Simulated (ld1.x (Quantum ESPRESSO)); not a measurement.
**An RRKJ potential for zinc, from input to tests**

Aim: build the potential from the settings below, then test how well it stands in for the atom: other configurations, scattering, ghost states and the plane-wave cutoff that it needs.

Program: ld1.x (Quantum ESPRESSO) 7.5. Reference atom: PBE, scalar-relativistic, spherical and spin-unpolarised. All values are calculated.

## 1. The atom and the settings

Typed settings, in words:

* element: zinc (Zn, Z = 30)
* type: norm-conserving RRKJ (Kleinman–Bylander form)
* frozen core: [Ar]
* valence charge: 12
* reference configuration: 3d10 4s2 4p0
* partial waves: 4s (bound): rc 2.35 bohr; 4p (bound, empty): rc 2.65 bohr; 3d (bound): rc 0.70 bohr
* local potential: the d channel
* core correction: not asked for

An earlier all-electron run gives the scale for the radii.

All-electron outer shells of the reference configuration (PBE, scalar-relativistic, ld1.x):

```json
{"shell": "3s", "level (eV)": "-129.23", "outermost node (bohr)": "0.28", "outermost maximum (bohr)": "0.59"}
{"shell": "3p", "level (eV)": "-83.40", "outermost node (bohr)": "0.25", "outermost maximum (bohr)": "0.59"}
{"shell": "3d", "level (eV)": "-10.14", "outermost node (bohr)": "–", "outermost maximum (bohr)": "0.57"}
{"shell": "4s", "level (eV)": "-5.98", "outermost node (bohr)": "0.85", "outermost maximum (bohr)": "2.09"}
{"shell": "4p", "level (eV)": "-1.12", "outermost node (bohr)": "0.92", "outermost maximum (bohr)": "3.08"}
```

## 2. The generation run

The input, Zn.in:

```
 &input
   title='Zn', zed=30., rel=1, dft='PBE', iswitch=3,
   config='[Ar] 3d10 4s2 4p0',
   nld=3, rlderiv=2.90, eminld=-3.0, emaxld=5.0, deld=0.02
 /
 &inputp
   pseudotype=2, tm=.false., rho0=0.02, lloc=2,
   nlcc=.false.,
   file_pseudopw='Zn.UPF', file_wfcaegen='ae.wfc', file_wfcncgen='nc.wfc', file_beta='beta', file_chi='chi'
 /
3
4S  1  0   2.00   0.00  2.35  2.35  0.0
4P  2  1   0.00   0.00  2.65  2.65  0.0
3D  3  2  10.00   0.00  0.70  0.70  0.0
 &test
   configts(1)='3d10 4s2 4p0'
 /
```

Started as:

```sh
$ ld1.x < Zn.in > Zn.out
```

The output, Zn.out (without the banner and most projector matrices):

```text
     Program LD1 v.7.5
     --------------------------- All-electron run ----------------------------

     Zn
     scalar relativistic calculation

     atomic number is 30.00
     dft =PBE   lsd =0 sic =0 latt =0  beta=0.20 tr2=1.0E-14
     Exchange-correlation= PBE
                           (   1   4   3   4   0   0   0)
     mesh =1201 r(mesh) =  99.36527 a.u. xmin = -7.00 dx = 0.01250
     1 Ry =  13.60569312 eV, c = 137.03599908

     n l     nl                  e(Ry)          e(Ha)          e(eV)
     1 0     1S 1( 2.00)      -700.1289      -350.0645     -9525.7391
     2 0     2S 1( 2.00)       -85.1358       -42.5679     -1158.3320
     2 1     2P 1( 6.00)       -73.7947       -36.8974     -1004.0284
     3 0     3S 1( 2.00)        -9.4984        -4.7492      -129.2320
     3 1     3P 1( 6.00)        -6.1299        -3.0650       -83.4022
     3 2     3D 1(10.00)        -0.7453        -0.3726       -10.1401
     4 0     4S 1( 2.00)        -0.4394        -0.2197        -5.9784
     4 1     4P 1( 0.00)        -0.0820        -0.0410        -1.1157

     final scf error:  2.0E-15 reached in  27 iterations

     Etot =   -3592.040867 Ry,   -1796.020433 Ha,  -48872.205716 eV

     Ekin =    3649.231452 Ry,    1824.615726 Ha,   49650.323265 eV
     Encl =   -8655.752198 Ry,   -4327.876099 Ha, -117767.508157 eV
     Eh   =    1557.506062 Ry,     778.753031 Ha,   21190.949512 eV
     Exc  =    -143.026182 Ry,     -71.513091 Ha,   -1945.970336 eV

     normalization and overlap integrals

     s(1S/1S) =  1.000000  <r> =   0.0503  <r2> =    0.0034  r(max) =   0.0329
     s(2S/2S) =  1.000000  <r> =   0.2262  <r2> =    0.0604  r(max) =   0.1894
     s(2P/2P) =  1.000000  <r> =   0.1983  <r2> =    0.0482  r(max) =   0.1513
     s(3S/3S) =  1.000000  <r> =   0.6810  <r2> =    0.5360  r(max) =   0.5908
     s(3P/3P) =  1.000000  <r> =   0.7133  <r2> =    0.6015  r(max) =   0.5908
     s(3D/3D) =  1.000000  <r> =   0.9115  <r2> =    1.1324  r(max) =   0.5691
     s(4S/4S) =  1.000000  <r> =   2.6547  <r2> =    8.2934  r(max) =   2.0882
     s(4P/4P) =  1.000000  <r> =   4.3426  <r2> =   23.2889  r(max) =   3.0765

     ------------------------ End of All-electron run ------------------------

     --------------------- Generating NC pseudopotential ---------------------

      Generating local pot.: lloc=2, matching radius rcloc =   0.7000

      Wfc   4S  rcut= 2.337  Estimated cut-off energy=        8.37 Ry
      Using 4 Bessel functions for this wfc, rho(0) = 0.020
      This function has    0 nodes for 0 < r <    2.337

      Wfc   4P  rcut= 2.648  Estimated cut-off energy=       24.58 Ry
      This function has    0 nodes for 0 < r <    2.648

     ------------------- End of pseudopotential generation -------------------

     [... the all-electron block is printed once more ...]


     Computing logarithmic derivative in   2.90831
     Computing logarithmic derivative in   2.90831
     Computing the partial wave expansion
     R is outside the sphere for l=    0 j= 0.00
     R is outside the sphere for l=    1 j= 0.00
       no projector for channel:   2

     ---------------------- Testing the pseudopotential ----------------------

     Zn
     scalar relativistic calculation

     atomic number is 30.00   valence charge is 12.00
     dft =PBE   lsd =0 sic =0 latt =0  beta=0.20 tr2=1.0E-14
     mesh =1201 r(mesh) =  99.36527 xmin = -7.00 dx = 0.01250

     n l     nl             e AE (Ry)        e PS (Ry)    De AE-PS (Ry)
     3 2     3D   1(10.00)       -0.74529       -0.74517       -0.00011
     1 0     4S   1( 2.00)       -0.43941       -0.43941        0.00000
     2 1     4P   1( 0.00)       -0.08200       -0.08200        0.00000

     eps = 9.7E-15  iter = 28

     Etot =   -3592.040867 Ry,   -1796.020433 Ha,  -48872.205716 eV
     Etotps =  -125.407585 Ry,     -62.703793 Ha,   -1706.257121 eV

     Ekin =     209.622176 Ry,     104.811088 Ha,    2852.055001 eV
     Encl =    -440.955221 Ry,    -220.477610 Ha,   -5999.501413 eV
     Ehrt =     122.560650 Ry,      61.280325 Ha,    1667.522596 eV
     Ecxc =     -18.351095 Ry,      -9.175548 Ha,    -249.679369 eV
     Epseu=       1.715904 Ry,       0.857952 Ha,      23.346065 eV

     ---------------------- End of pseudopotential test ----------------------
```

Wall time 1.6 s (1 thread of Neoverse-V1, shared host). This counts the later configuration tests of the new file too.

All-electron and pseudo partial waves u(r) = r·R(r), from the program's wave files:

| r (bohr) | 4s AE | 4s PS | 4p AE | 4p PS |
| --- | --- | --- | --- | --- |
| 0.132 | 0.1592 | 0.0461 | 0.0907 | 0.0016 |
| 0.265 | 0.0095 | 0.0889 | -0.0221 | 0.0065 |
| 0.398 | -0.2189 | 0.1259 | -0.1293 | 0.0155 |
| 0.530 | -0.2755 | 0.1576 | -0.1572 | 0.0289 |
| 0.663 | -0.1976 | 0.1879 | -0.1266 | 0.0478 |
| 0.795 | -0.0590 | 0.2213 | -0.0669 | 0.0723 |
| 0.928 | 0.0939 | 0.2629 | 0.0036 | 0.1027 |
| 1.060 | 0.2348 | 0.3145 | 0.0736 | 0.1380 |
| 1.193 | 0.3559 | 0.3761 | 0.1394 | 0.1773 |
| 1.325 | 0.4528 | 0.4426 | 0.1983 | 0.2186 |
| 1.458 | 0.5281 | 0.5087 | 0.2505 | 0.2605 |
| 1.590 | 0.5830 | 0.5667 | 0.2955 | 0.3005 |
| 1.723 | 0.6212 | 0.6120 | 0.3345 | 0.3375 |
| 1.855 | 0.6449 | 0.6416 | 0.3673 | 0.3698 |
| 1.988 | 0.6570 | 0.6567 | 0.3951 | 0.3974 |
| 2.120 | 0.6594 | 0.6596 | 0.4180 | 0.4199 |
| 2.252 | 0.6541 | 0.6542 | 0.4367 | 0.4379 |
| 2.385 | 0.6426 | 0.6426 | 0.4517 | 0.4522 |
| 2.518 | 0.6264 | 0.6264 | 0.4634 | 0.4634 |
| 2.650 | 0.6066 | 0.6066 | 0.4719 | 0.4719 |
| 2.782 | 0.5842 | 0.5842 | 0.4777 | 0.4777 |
| 2.915 | 0.5597 | 0.5597 | 0.4812 | 0.4812 |
| 3.048 | 0.5340 | 0.5340 | 0.4827 | 0.4827 |
| 3.180 | 0.5078 | 0.5078 | 0.4823 | 0.4823 |
| 3.312 | 0.4814 | 0.4814 | 0.4804 | 0.4804 |
| 3.445 | 0.4549 | 0.4549 | 0.4771 | 0.4771 |

## 3. Transferability test

The input, Zn.test.in:

```
 &input
   title='Zn', zed=30., rel=1, dft='PBE', iswitch=2,
   config='[Ar] 3d10 4s2 4p0'
 /
 &test
   file_pseudo='Zn.UPF', nconf=8,
   configts(1)='3d10 4s2 4p0',
   configts(2)='3d10 4s1 4p0',
   configts(3)='3d10 4s0 4p0',
   configts(4)='3d9 4s0 4p0',
   configts(5)='3d10 4s0 4p2',
   configts(6)='3d8 4s0 4p0',
   configts(7)='3d10 4s1 4p1',
   configts(8)='3d9 4s2 4p0'
 /
```

Started as:

```sh
$ ld1.x < Zn.test.in > Zn.test.out
```

Zn.test.out, the pseudopotential blocks, each with the warnings that came before it:

```text
     ---------------------- Testing the pseudopotential ----------------------

     Zn
     scalar relativistic calculation

     atomic number is 30.00   valence charge is 12.00
     dft =PBE   lsd =0 sic =0 latt =0  beta=0.20 tr2=1.0E-14
     mesh =1201 r(mesh) =  99.36527 xmin = -7.00 dx = 0.01250

     n l     nl             e AE (Ry)        e PS (Ry)    De AE-PS (Ry)
     3 2     3D   1(10.00)       -0.74529       -0.74517       -0.00011
     1 0     4S   1( 2.00)       -0.43941       -0.43941        0.00000
     2 1     4P   1( 0.00)       -0.08200       -0.08200        0.00000

     eps = 1.2E-15  iter = 30

     Etot =   -3592.040867 Ry,   -1796.020433 Ha,  -48872.205716 eV
     Etotps =  -125.407585 Ry,     -62.703793 Ha,   -1706.257123 eV

     Ekin =     209.622176 Ry,     104.811088 Ha,    2852.054997 eV
     Encl =    -440.955221 Ry,    -220.477610 Ha,   -5999.501412 eV
     Ehrt =     122.560650 Ry,      61.280325 Ha,    1667.522596 eV
     Ecxc =     -18.351095 Ry,      -9.175548 Ha,    -249.679369 eV
     Epseu=       1.715904 Ry,       0.857952 Ha,      23.346065 eV

     ---------------------- End of pseudopotential test ----------------------

     ---------------------- Testing the pseudopotential ----------------------

     Zn
     [...]
     n l     nl             e AE (Ry)        e PS (Ry)    De AE-PS (Ry)
     3 2     3D   1(10.00)       -1.45234       -1.44401       -0.00833  !
     1 0     4S   1( 1.00)       -1.02881       -1.02690       -0.00191
     2 1     4P   1( 0.00)       -0.57164       -0.57025       -0.00139

     eps = 9.8E-15  iter = 30

     Etot =   -3591.314101 Ry,   -1795.657050 Ha,  -48862.317563 eV
     Etotps =  -124.681619 Ry,     -62.340809 Ha,   -1696.379844 eV
     dEtot_ae =       0.726766 Ry
     dEtot_ps =       0.725967 Ry,   Delta E=       0.000799 Ry

     [...]
     ---------------------- End of pseudopotential test ----------------------

     Warning: n=1, l=0 expected 0 nodes, found 1
     Warning: n=2, l=1 expected 0 nodes, found 1
     ---------------------- Testing the pseudopotential ----------------------

     Zn
     [...]
     n l     nl             e AE (Ry)        e PS (Ry)    De AE-PS (Ry)
     3 2     3D   1(10.00)       -2.26787       -2.26117       -0.00670  !
     1 0     4S   1( 0.00)       -1.69262       -1.76689        0.07428  !
     2 1     4P   1( 0.00)       -1.15083       -1.31284        0.16201  !

     eps = 8.0E-15  iter = 17

     Etot =   -3589.958585 Ry,   -1794.979293 Ha,  -48843.874834 eV
     Etotps =  -123.327793 Ry,     -61.663896 Ha,   -1677.960101 eV
     dEtot_ae =       2.082281 Ry
     dEtot_ps =       2.079793 Ry,   Delta E=       0.002489 Ry

     [...]
     ---------------------- End of pseudopotential test ----------------------

     ---------------------- Testing the pseudopotential ----------------------

     Zn
     [...]
     n l     nl             e AE (Ry)        e PS (Ry)    De AE-PS (Ry)
     3 2     3D   1( 9.00)       -3.72772       -3.73882        0.01111  !
     1 0     4S   1( 0.00)       -2.61361       -3.38003        0.76642  !
     2 1     4P   1( 0.00)       -1.95828       -1.95828        0.00000

     eps = 8.3E-15  iter = 18

     Etot =   -3586.979404 Ry,   -1793.489702 Ha,  -48803.341013 eV
     Etotps =  -120.348146 Ry,     -60.174073 Ha,   -1637.419937 eV
     dEtot_ae =       5.061462 Ry
     dEtot_ps =       5.059440 Ry,   Delta E=       0.002022 Ry

     [...]
     ---------------------- End of pseudopotential test ----------------------

     ---------------------- Testing the pseudopotential ----------------------

     Zn
     [...]
     n l     nl             e AE (Ry)        e PS (Ry)    De AE-PS (Ry)
     3 2     3D   1(10.00)       -1.04121       -1.04540        0.00419
     1 0     4S   1( 0.00)       -0.62419       -0.62459        0.00040
     2 1     4P   1( 2.00)       -0.21038       -0.21005       -0.00032

     eps = 3.3E-15  iter = 22

     Etot =   -3591.264871 Ry,   -1795.632436 Ha,  -48861.647761 eV
     Etotps =  -124.631509 Ry,     -62.315755 Ha,   -1695.698069 eV
     dEtot_ae =       0.775995 Ry
     dEtot_ps =       0.776076 Ry,   Delta E=      -0.000081 Ry

     [...]
     ---------------------- End of pseudopotential test ----------------------

     ---------------------- Testing the pseudopotential ----------------------

     Zn
     [...]
     n l     nl             e AE (Ry)        e PS (Ry)    De AE-PS (Ry)
     3 2     3D   1( 8.00)       -5.39104       -5.44700        0.05596  !
     1 0     4S   1( 0.00)       -3.64200       -3.64200        0.00000
     2 1     4P   1( 0.00)       -2.88474       -2.88474        0.00000

     eps = 2.0E-15  iter = 19

     Etot =   -3582.436132 Ry,   -1791.218066 Ha,  -48741.526649 eV
     Etotps =  -115.773379 Ry,     -57.886689 Ha,   -1575.177063 eV
     dEtot_ae =       9.604734 Ry
     dEtot_ps =       9.634207 Ry,   Delta E=      -0.029473 Ry

     [...]
     ---------------------- End of pseudopotential test ----------------------

     ---------------------- Testing the pseudopotential ----------------------

     Zn
     [...]
     n l     nl             e AE (Ry)        e PS (Ry)    De AE-PS (Ry)
     3 2     3D   1(10.00)       -0.90727       -0.90638       -0.00089
     1 0     4S   1( 1.00)       -0.54398       -0.54352       -0.00047
     2 1     4P   1( 1.00)       -0.15440       -0.15410       -0.00030

     eps = 4.6E-15  iter = 29

     Etot =   -3591.667036 Ry,   -1795.833518 Ha,  -48867.119490 eV
     Etotps =  -125.033865 Ry,     -62.516933 Ha,   -1701.172403 eV
     dEtot_ae =       0.373831 Ry
     dEtot_ps =       0.373720 Ry,   Delta E=       0.000111 Ry

     [...]
     ---------------------- End of pseudopotential test ----------------------

     BEWARE! Errors in PS-KS equations
     Warning: n=3, l=2 expected 0 nodes, found 1
     ---------------------- Testing the pseudopotential ----------------------

     Zn
     [...]
     n l     nl             e AE (Ry)        e PS (Ry)    De AE-PS (Ry)
     3 2     3D   1( 9.00)       -1.93404       -3.73882        1.80479  !
     1 0     4S   1( 2.00)       -1.16804       -1.16804        0.00000
     2 1     4P   1( 0.00)       -0.65977       -0.65977        0.00000

     eps = 7.8E-15  iter = 26

     Etot =   -3590.725187 Ry,   -1795.362593 Ha,  -48854.304978 eV
     Etotps =  -122.684232 Ry,     -61.342116 Ha,   -1669.204010 eV
     dEtot_ae =       1.315680 Ry
     dEtot_ps =       2.723354 Ry,   Delta E=      -1.407674 Ry

     [...]
     ---------------------- End of pseudopotential test ----------------------
```

1 test gave no usable energy difference (3d9 4s2 4p0).

The tests as a table, with energies relative to 3d10 4s2 4p0. A star marks tests that logged a warning.

| valence configuration | charge | ΔE all-electron (eV) | error AE − PS (meV) |
| --- | --- | --- | --- |
| 3d10 4s1 4p0 | +1 | 9.888 | +11 |
| 3d10 4s0 4p0 * | +2 | 28.331 | +34 |
| 3d9 4s0 4p0 | +3 | 68.865 | +28 |
| 3d10 4s0 4p2 | 0 | 10.558 | -1.1 |
| 3d8 4s0 4p0 | +4 | 130.679 | -401 |
| 3d10 4s1 4p1 | 0 | 5.086 | +1.5 |

## 4. Logarithmic derivatives

Taken from the files of the generation run. The phase is arctan(r·u′/u) with u = r·R, unwrapped, with energies in Ry. A pole is an energy at which the radial function vanishes at the test radius. The pseudo phase is shifted by a multiple of π to meet the all-electron one at the reference energy. Levels narrower than the energy grid can be missing from the poles. The last column is the largest difference on the grid between −1 and +1 Ry.

| channel | radius (bohr) | reference (Ry) | poles AE | poles PS | window around the reference with phases within 0.05 rad (Ry) | largest difference near zero (rad) |
| --- | --- | --- | --- | --- | --- | --- |
| s | 2.91 | -0.44 | 0.43 | 0.18, 0.62 | below 0.1 | 3.103 |
| p | 2.91 | -0.08 | 1.35 | 1.32 | below 2.6 | 0.004 |
| d | 2.91 | -0.75 | -0.71, 3.04 | -0.71, 3.05 | the whole range | 0.001 |

Phases (rad) along the scan:

| E (Ry) | s AE | s PS | d AE | d PS |
| --- | --- | --- | --- | --- |
| -3.00 | 1.344 | 1.344 | 1.380 | 1.380 |
| -2.52 | 1.315 | 1.314 | 1.364 | 1.364 |
| -2.04 | 1.269 | 1.268 | 1.342 | 1.342 |
| -1.56 | 1.185 | 1.183 | 1.311 | 1.311 |
| -1.08 | 0.969 | 0.964 | 1.245 | 1.245 |
| -0.60 | -0.138 | -0.142 | -1.780 | -1.780 |
| -0.12 | -1.314 | -1.323 | -1.937 | -1.937 |
| 0.36 | -1.552 | -4.560 | -2.108 | -2.107 |
| 0.84 | -1.661 | -4.764 | -2.568 | -2.567 |
| 1.32 | -1.749 | -4.848 | -3.761 | -3.759 |
| 1.80 | -1.858 | -4.933 | -4.369 | -4.368 |
| 2.28 | -2.061 | -5.059 | -4.570 | -4.569 |
| 2.76 | -2.675 | -5.333 | -4.670 | -4.670 |
| 3.24 | -3.893 | -6.205 | -4.739 | -4.738 |
| 3.72 | -4.348 | -7.217 | -4.799 | -4.798 |
| 4.20 | -4.507 | -7.537 | -4.868 | -4.866 |
| 4.68 | -4.588 | -7.665 | -4.972 | -4.968 |

## 5. Cutoff and ghost test in a Bessel basis

A separate test, outside the generator: the pseudo-atom's Hamiltonian at the reference potential is diagonalised in spherical Bessel functions j_l(qr) that vanish at 20 bohr, with q² up to the cutoff.

All-electron valence levels (Ry): 4s -0.4394, 4p -0.0820, 3d -0.7453. The lowest levels of each channel (Ry) by cutoff; the last column sums, over occupied levels, occupation times the distance from the level at 400 Ry. A positive value at high cutoff is not a bound level.

| cutoff (Ry) | s #1 | s #2 | p #1 | p #2 | d #1 | f #1 | Σ f·Δε (mRy) |
| --- | --- | --- | --- | --- | --- | --- | --- |
| 8 | -0.4667 | 0.0037 | -0.0808 | 0.0510 | 0.0655 | 0.1145 | 8157.9 |
| 25 | -15.1171 | -0.4376 | -0.0820 | 0.0508 | 0.0652 | 0.1145 | 8104.1 |
| 50 | -30.7183 | -0.4394 | -8.2060 | -0.0820 | 0.0648 | 0.1145 | 8096.0 |
| 100 | -41.8867 | -0.4394 | -19.3082 | -0.0820 | 0.0592 | 0.1145 | 8040.6 |
| 180 | -45.8764 | -0.4394 | -24.8059 | -0.0820 | -0.4446 | 0.1145 | 3002.2 |
| 400 | -46.2889 | -0.4394 | -25.8137 | -0.0820 | -0.7448 | 0.1145 | 0.0 |

The sum stays within 10 mRy only somewhere over 300 Ry and within 1 mRy only somewhere over 300 Ry. The sum leaves out empty levels, which can need more. Ghost test: ghost states, bound below the all-electron valence or empty levels of the same l: s at -629.8 eV, p at -351.2 eV.

## 6. Results

```
                                                quantity                                        value
               cutoffs for 10 and 1 mRy, occupied levels                  over 300 Ry and over 300 Ry
                                            bound ghosts             s at -629.79 eV, p at -351.21 eV
                            largest test error (AE − PS)  -401 meV, for 3d8 4s0 4p0 (1 test unsolved)
largest phase difference near zero energy, channels read                                    3.103 rad
```

What this shows: A bound ghost (s, p) makes it unfit for use: electrons can fall into a state that the atom doesn't have. The worst unpolarised test, 3d8 4s0 4p0, is off by 401 meV on 130.7 eV; by total energies transferability rates as poor. That test lies far up in energy; among those under 40 eV, nearer to bonding, the largest error is 34 meV. Of the tests 1 gave no usable energy difference, which is a warning in itself. The potential is very hard: the looser tolerance needs over 300 Ry. The slowest occupied level is 3d: taken alone it needs over 300 Ry to come within 1 mRy, against 30 Ry for 4s. Of the channels read, s scatters worst near zero energy, by up to 3.10 rad. A step near π is an extra or missing state, not a misfit of shape.
